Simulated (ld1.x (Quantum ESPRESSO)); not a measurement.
# Pseudopotential generation for Cu: RRKJ, LDA (PW92), part 2 of 2

Aim: build the potential from the settings below, then test how well it stands in for the atom: other configurations, scattering, ghost states and the plane-wave cutoff that it needs.

ld1.x (Quantum ESPRESSO) 7.5; LDA (PW92), scalar-relativistic. The steps go on from the part before.

## (3) Configuration tests

Cu.test.in reads:

```
 &input
   title='Cu', zed=29., rel=1, dft='PW', iswitch=2,
   config='[Ar] 3d10 4s1 4p0'
 /
 &test
   file_pseudo='Cu.UPF', nconf=10,
   configts(1)='3s2 3p6 3d10 4s1 4p0',
   configts(2)='3s2 3p6 3d10 4s0 4p0',
   configts(3)='3s2 3p6 3d9 4s0 4p0',
   configts(4)='3s2 3p6 3d8 4s0 4p0',
   configts(5)='3s2 3p5 3d10 4s1 4p0',
   configts(6)='3s2 3p6 3d9 4s1 4p0',
   configts(7)='3s2 3p6 3d10 4s0 4p1',
   configts(8)='3s2 3p6 3d10 4s0.5 4p0',
   configts(9)='3s2 3p6 3d10 4s1 4p0', lsdts(9)=1,
   configts(10)='3s2 3p6 3d9 4s0 4p0', lsdts(10)=1
 /
```

Command:

```bash
$ ld1.x < Cu.test.in > Cu.test.out
```

Cu.test.out, the pseudopotential blocks:

```text
     ---------------------- Testing the pseudopotential ----------------------

     Cu
     scalar relativistic calculation

     atomic number is 29.00   valence charge is 19.00
     dft =PW   lsd =0 sic =0 latt =0  beta=0.20 tr2=1.0E-14
     mesh =1199 r(mesh) = 100.25372 xmin = -7.00 dx = 0.01250

     n l     nl             e AE (Ry)        e PS (Ry)    De AE-PS (Ry)
     1 0     3S   1( 2.00)       -8.38986       -8.38985       -0.00001
     2 1     3P   1( 6.00)       -5.29423       -5.29423       -0.00000
     3 2     3D   1(10.00)       -0.39130       -0.39131        0.00000
     2 0     4S   1( 1.00)       -0.35707       -0.42666        0.06960  !
     3 1     4P   1( 0.00)       -0.05745       -0.06264        0.00520  !

     eps = 2.9E-15  iter = 15

     Etot =   -3304.526658 Ry,   -1652.263329 Ha,  -44960.375630 eV
     Etotps =  -403.191372 Ry,    -201.595686 Ha,   -5485.698084 eV

     Ekin =     238.313374 Ry,     119.156687 Ha,    3242.418628 eV
     Encl =    -847.002884 Ry,    -423.501442 Ha,  -11524.061314 eV
     Ehrt =     353.885543 Ry,     176.942772 Ha,    4814.858099 eV
     Ecxc =     -47.401356 Ry,     -23.700678 Ha,    -644.928300 eV
     (Ecc =      -6.823832 Ry,      -3.411916 Ha,     -92.842965 eV)
     Epseu=    -100.986049 Ry,     -50.493025 Ha,   -1373.985197 eV

     ---------------------- End of pseudopotential test ----------------------

     ---------------------- Testing the pseudopotential ----------------------

     Cu
     [...]
     n l     nl             e AE (Ry)        e PS (Ry)    De AE-PS (Ry)
     1 0     3S   1( 2.00)       -9.02830       -9.09184        0.06353  !
     2 1     3P   1( 6.00)       -5.93485       -5.99721        0.06236  !
     3 2     3D   1(10.00)       -1.02948       -1.08958        0.06010  !
     2 0     4S   1( 0.00)       -0.89312       -1.03617        0.14305  !
     3 1     4P   1( 0.00)       -0.48709       -0.55403        0.06694  !

     eps = 1.6E-15  iter = 15

     Etot =   -3303.907250 Ry,   -1651.953625 Ha,  -44951.948146 eV
     Etotps =  -402.467839 Ry,    -201.233919 Ha,   -5475.853907 eV
     dEtot_ae =       0.619409 Ry
     dEtot_ps =       0.723534 Ry,   Delta E=      -0.104125 Ry

     [...]
     ---------------------- End of pseudopotential test ----------------------

     ---------------------- Testing the pseudopotential ----------------------

     Cu
     [...]
     n l     nl             e AE (Ry)        e PS (Ry)    De AE-PS (Ry)
     1 0     3S   1( 2.00)      -10.27484      -10.35053        0.07569  !
     2 1     3P   1( 6.00)       -7.17158       -7.24548        0.07389  !
     3 2     3D   1( 9.00)       -2.20390       -2.27637        0.07247  !
     2 0     4S   1( 0.00)       -1.65698       -1.87258        0.21560  !
     3 1     4P   1( 0.00)       -1.13058       -1.24295        0.11236  !

     eps = 7.1E-15  iter = 17

     Etot =   -3302.313118 Ry,   -1651.156559 Ha,  -44930.258882 eV
     Etotps =  -400.806215 Ry,    -200.403107 Ha,   -5453.246362 eV
     dEtot_ae =       2.213540 Ry
     dEtot_ps =       2.385158 Ry,   Delta E=      -0.171617 Ry

     [...]
     ---------------------- End of pseudopotential test ----------------------

     ---------------------- Testing the pseudopotential ----------------------

     Cu
     [...]
     n l     nl             e AE (Ry)        e PS (Ry)    De AE-PS (Ry)
     1 0     3S   1( 2.00)      -11.77179      -11.85083        0.07903  !
     2 1     3P   1( 6.00)       -8.65320       -8.72738        0.07418  !
     3 2     3D   1( 8.00)       -3.61999       -3.69369        0.07370  !
     2 0     4S   1( 0.00)       -2.54454       -2.84505        0.30050  !
     3 1     4P   1( 0.00)       -1.91174       -2.06861        0.15687  !

     eps = 8.7E-16  iter = 12

     Etot =   -3299.419527 Ry,   -1649.709763 Ha,  -44890.889567 eV
     Etotps =  -397.838593 Ry,    -198.919297 Ha,   -5412.869810 eV
     dEtot_ae =       5.107131 Ry
     dEtot_ps =       5.352779 Ry,   Delta E=      -0.245648 Ry

     [...]
     ---------------------- End of pseudopotential test ----------------------

     ---------------------- Testing the pseudopotential ----------------------

     Cu
     [...]
     n l     nl             e AE (Ry)        e PS (Ry)    De AE-PS (Ry)
     1 0     3S   1( 2.00)       -9.55449       -9.54766       -0.00683  !
     2 1     3P   1( 5.00)       -6.44917       -6.44247       -0.00670  !
     3 2     3D   1(10.00)       -1.47073       -1.47468        0.00395
     2 0     4S   1( 1.00)       -1.03094       -1.16017        0.12923  !
     3 1     4P   1( 0.00)       -0.58355       -0.62019        0.03664  !

     eps = 4.0E-15  iter = 22

     Etot =   -3298.685955 Ry,   -1649.342978 Ha,  -44880.908818 eV
     Etotps =  -397.350101 Ry,    -198.675050 Ha,   -5406.223535 eV
     dEtot_ae =       5.840703 Ry
     dEtot_ps =       5.841272 Ry,   Delta E=      -0.000569 Ry

     [...]
     ---------------------- End of pseudopotential test ----------------------

     ---------------------- Testing the pseudopotential ----------------------

     Cu
     [...]
     n l     nl             e AE (Ry)        e PS (Ry)    De AE-PS (Ry)
     1 0     3S   1( 2.00)       -9.47312       -9.47648        0.00336
     2 1     3P   1( 6.00)       -6.36923       -6.37337        0.00414
     3 2     3D   1( 9.00)       -1.41168       -1.41687        0.00519  !
     2 0     4S   1( 1.00)       -1.02369       -1.15059        0.12691  !
     3 1     4P   1( 0.00)       -0.58057       -0.61701        0.03644  !

     eps = 4.1E-15  iter = 18

     Etot =   -3303.651818 Ry,   -1651.825909 Ha,  -44948.472821 eV
     Etotps =  -402.312335 Ry,    -201.156168 Ha,   -5473.738170 eV
     dEtot_ae =       0.874840 Ry
     dEtot_ps =       0.879037 Ry,   Delta E=      -0.004197 Ry

     [...]
     ---------------------- End of pseudopotential test ----------------------

     ---------------------- Testing the pseudopotential ----------------------

     Cu
     [...]
     n l     nl             e AE (Ry)        e PS (Ry)    De AE-PS (Ry)
     1 0     3S   1( 2.00)       -8.54424       -8.56813        0.02388  !
     2 1     3P   1( 6.00)       -5.44964       -5.47234        0.02271  !
     3 2     3D   1(10.00)       -0.54434       -0.56544        0.02110  !
     2 0     4S   1( 0.00)       -0.46407       -0.55191        0.08784  !
     3 1     4P   1( 1.00)       -0.13615       -0.14346        0.00731  !

     eps = 9.5E-16  iter = 18

     Etot =   -3304.213952 Ry,   -1652.106976 Ha,  -44956.121042 eV
     Etotps =  -402.805252 Ry,    -201.402626 Ha,   -5480.444642 eV
     dEtot_ae =       0.312706 Ry
     dEtot_ps =       0.386121 Ry,   Delta E=      -0.073414 Ry

     [...]
     ---------------------- End of pseudopotential test ----------------------

     ---------------------- Testing the pseudopotential ----------------------

     Cu
     [...]
     n l     nl             e AE (Ry)        e PS (Ry)    De AE-PS (Ry)
     1 0     3S   1( 2.00)       -8.69366       -8.72359        0.02993  !
     2 1     3P   1( 6.00)       -5.59907       -5.62859        0.02952  !
     3 2     3D   1(10.00)       -0.69561       -0.72415        0.02855  !
     2 0     4S   1( 0.50)       -0.61662       -0.71961        0.10299  !
     3 1     4P   1( 0.00)       -0.26077       -0.29161        0.03085  !

     eps = 3.7E-15  iter = 21

     Etot =   -3304.284200 Ry,   -1652.142100 Ha,  -44957.076812 eV
     Etotps =  -402.905908 Ry,    -201.452954 Ha,   -5481.814142 eV
     dEtot_ae =       0.242459 Ry
     dEtot_ps =       0.285464 Ry,   Delta E=      -0.043006 Ry

     [...]
     ---------------------- End of pseudopotential test ----------------------

     ---------------------- Testing the pseudopotential ----------------------

     Cu
     [...]
     n l     nl             e AE (Ry)        e PS (Ry)    De AE-PS (Ry)
     1 0     3S   1( 1.00)       -8.38405       -8.38767        0.00362
     2 1     3P   1( 3.00)       -5.28906       -5.29230        0.00324
     3 2     3D   1( 5.00)       -0.39214       -0.39510        0.00296
     2 0     4S   1( 1.00)       -0.38067       -0.44756        0.06689  !
     3 1     4P   1( 0.00)       -0.07233       -0.07492        0.00259
     1 0     3S   2( 1.00)       -8.38603       -8.38568       -0.00035
     2 1     3P   2( 3.00)       -5.28980       -5.28985        0.00005
     3 2     3D   2( 5.00)       -0.38084       -0.38113        0.00029
     2 0     4S   2( 0.00)       -0.32150       -0.39886        0.07736  !
     3 1     4P   2( 0.00)       -0.03463       -0.04502        0.01039  !

     eps = 9.4E-15  iter = 24

     Etot =   -3304.541259 Ry,   -1652.270630 Ha,  -44960.574283 eV
     Etotps =  -403.203483 Ry,    -201.601742 Ha,   -5485.862858 eV
     dEtot_ae =      -0.014601 Ry
     dEtot_ps =      -0.012111 Ry,   Delta E=      -0.002490 Ry

     [...]
     ---------------------- End of pseudopotential test ----------------------

     ---------------------- Testing the pseudopotential ----------------------

     Cu
     [...]
     n l     nl             e AE (Ry)        e PS (Ry)    De AE-PS (Ry)
     1 0     3S   1( 1.00)      -10.31395      -10.39199        0.07803  !
     2 1     3P   1( 3.00)       -7.20971       -7.28677        0.07706  !
     3 2     3D   1( 5.00)       -2.23878       -2.31291        0.07413  !
     2 0     4S   1( 0.00)       -1.66664       -1.88330        0.21666  !
     3 1     4P   1( 0.00)       -1.13698       -1.24897        0.11199  !
     1 0     3S   2( 1.00)      -10.23130      -10.30416        0.07286  !
     2 1     3P   2( 3.00)       -7.12917       -7.19951        0.07034  !
     3 2     3D   2( 4.00)       -2.16534       -2.23590        0.07056  !
     2 0     4S   2( 0.00)       -1.64639       -1.86083        0.21444  !
     3 1     4P   2( 0.00)       -1.12356       -1.23639        0.11284  !

     eps = 3.1E-15  iter = 23

     Etot =   -3302.331479 Ry,   -1651.165739 Ha,  -44930.508689 eV
     Etotps =  -400.825467 Ry,    -200.412734 Ha,   -5453.508306 eV
     dEtot_ae =       2.195180 Ry
     dEtot_ps =       2.365905 Ry,   Delta E=      -0.170725 Ry

     [...]
     ---------------------- End of pseudopotential test ----------------------
```

The tests as a table, with energies relative to 3s2 3p6 3d10 4s1 4p0. Spin-polarised rows fill open shells by Hund's rule and count from the unpolarised reference.

| valence configuration | charge | ΔE all-electron (eV) | error AE − PS (meV) |
| --- | --- | --- | --- |
| 3s2 3p6 3d10 4s0 4p0 | +1 | 8.427 | -1417 |
| 3s2 3p6 3d9 4s0 4p0 | +2 | 30.117 | -2335 |
| 3s2 3p6 3d8 4s0 4p0 | +3 | 69.486 | -3342 |
| 3s2 3p5 3d10 4s1 4p0 | +1 | 79.467 | -7.7 |
| 3s2 3p6 3d9 4s1 4p0 | +1 | 11.903 | -57 |
| 3s2 3p6 3d10 4s0 4p1 | 0 | 4.255 | -999 |
| 3s2 3p6 3d10 4s0.5 4p0 | +0.5 | 3.299 | -585 |
| 3s2 3p6 3d10 4s1 4p0 (spin-polarised) | 0 | -0.199 | -34 |
| 3s2 3p6 3d9 4s0 4p0 (spin-polarised) | +2 | 29.867 | -2323 |

## (4) Scattering by logarithmic derivatives

Taken from the files of the generation run. The phase is arctan(r·u′/u) with u = r·R, unwrapped, with energies in Ry. A pole is an energy at which the radial function vanishes at the test radius. The pseudo phase is shifted by a multiple of π to meet the all-electron one at the reference energy. Levels narrower than the energy grid can be missing from the poles. The last column is the largest difference on the grid between −1 and +1 Ry.

| channel | radius (bohr) | reference (Ry) | poles AE | poles PS | window around the reference with phases within 0.05 rad (Ry) | largest difference near zero (rad) |
| --- | --- | --- | --- | --- | --- | --- |
| s | 1.30 | -8.39 | -7.45 | -7.47 | below -1.9 | 0.188 |
| p | 1.30 | -5.29 | -4.10 | -4.12 | below 1.7 | 0.034 |
| d | 1.30 | -0.39 | 1.34 | 1.27 | below 4.5 | 0.008 |

Phases (rad) along the scan:

```csv
E (Ry),s AE,s PS,p AE,p PS
-10.00,0.960,0.944,1.251,1.247
-9.52,0.649,0.624,1.231,1.226
-9.04,-0.255,-0.276,1.206,1.200
-8.56,-1.123,-1.124,1.173,1.166
-8.08,-1.419,-1.420,1.126,1.118
-7.60,-1.546,-1.548,1.055,1.045
-7.12,-1.616,-1.621,0.935,0.922
-6.64,-1.662,-1.669,0.689,0.671
-6.16,-1.695,-1.704,0.087,0.069
-5.68,-1.722,-1.733,-0.803,-0.806
-5.20,-1.745,-1.758,-1.254,-1.254
-4.72,-1.765,-1.781,-1.447,-1.448
-4.24,-1.783,-1.803,-1.549,-1.552
-3.76,-1.802,-1.825,-1.613,-1.619
-3.28,-1.819,-1.847,-1.659,-1.666
-2.80,-1.837,-1.871,-1.694,-1.703
-2.32,-1.856,-1.897,-1.724,-1.734
-1.84,-1.877,-1.927,-1.749,-1.762
-1.36,-1.898,-1.960,-1.773,-1.788
-0.88,-1.922,-1.999,-1.795,-1.813
-0.40,-1.948,-2.045,-1.817,-1.839
0.08,-1.978,-2.103,-1.840,-1.866
0.56,-2.012,-2.175,-1.863,-1.895
1.04,-2.052,-2.270,-1.889,-1.927
1.52,-2.099,-2.396,-1.916,-1.963
2.00,-2.157,-2.569,-1.947,-2.004
2.48,-2.227,-2.802,-1.982,-2.054
2.96,-2.314,-3.098,-2.022,-2.114
3.44,-2.425,-3.419,-2.069,-2.189
3.92,-2.566,-3.710,-2.127,-2.285
4.40,-2.745,-3.938,-2.197,-2.409
4.88,-2.963,-4.106,-2.285,-2.574
```

## (5) Cutoff and ghost test in a Bessel basis

A separate test, outside the generator: the pseudo-atom's Hamiltonian at the reference potential is diagonalised in spherical Bessel functions j_l(qr) that vanish at 20 bohr, with q² up to the cutoff.

All-electron valence levels (Ry): 3p -5.2942, 4p -0.0575, 3d -0.3913, 3s -8.3899, 4s -0.3571. The lowest levels of each channel (Ry) by cutoff; the last column sums, over occupied levels, occupation times the distance from the level at 400 Ry. A positive value at high cutoff is not a bound level.

```csv
cutoff (Ry),p #1,p #2,d #1,s #1,s #2,f #1,Σ f·Δε (mRy)
8,-1.2958,0.0067,0.0657,-6.9222,-0.2443,0.1138,31679.5
25,-4.1017,-0.0337,0.0654,-8.3507,-0.4080,0.1138,11821.0
50,-5.1730,-0.0577,0.0650,-8.3765,-0.4254,0.1138,5320.3
100,-5.2942,-0.0626,0.0620,-8.3890,-0.4266,0.1138,4536.4
180,-5.2943,-0.0626,-0.3446,-8.3898,-0.4267,0.1138,468.0
260,-5.2943,-0.0626,-0.3911,-8.3899,-0.4267,0.1138,3.1
400,-5.2943,-0.0626,-0.3914,-8.3899,-0.4267,0.1138,0.0
```

The sum stays within 10 mRy from 260 Ry and within 1 mRy only somewhere over 300 Ry. The sum leaves out empty levels, which can need more. Ghost test: no level below the all-electron spectrum of its channel (p, d, s, f tested).

## (6) Summary of results

What follows sums up all 2 parts.

| quantity | value |
| --- | --- |
| cutoffs for 10 and 1 mRy, occupied levels | 260 Ry and over 300 Ry |
| bound ghosts | none found |
| largest miss of a reference level | 947 meV (4s) |
| largest test error (AE − PS), unpolarised tests | -3342 meV, for 3s2 3p6 3d8 4s0 4p0 |
| largest phase difference near zero energy, channels read | 0.188 rad |

**Reading.** Already in the reference configuration the 4s level is off by 947 meV; it has no partial wave or projector of its own. The worst unpolarised test, 3s2 3p6 3d8 4s0 4p0, is off by 3342 meV on 69.5 eV; by total energies transferability rates as poor. That test lies far up in energy; among those under 40 eV, nearer to bonding, the largest error is 2335 meV. The potential is very hard: the looser tolerance needs 260 Ry. The tighter tolerance needs over 300 Ry, and converged work needs a cutoff nearer that. The slowest occupied level is 3d: taken alone it needs 260 Ry to come within 1 mRy, against 90 Ry for 3s. The Bessel-basis test finds no level below the valence levels. Of the channels read, s scatters worst near zero energy, by up to 0.19 rad. These are tests on the free atom; a crystal test is still owed.

Run time: the run behind this took 1.7 s (wall time) on one thread (processor not recorded).
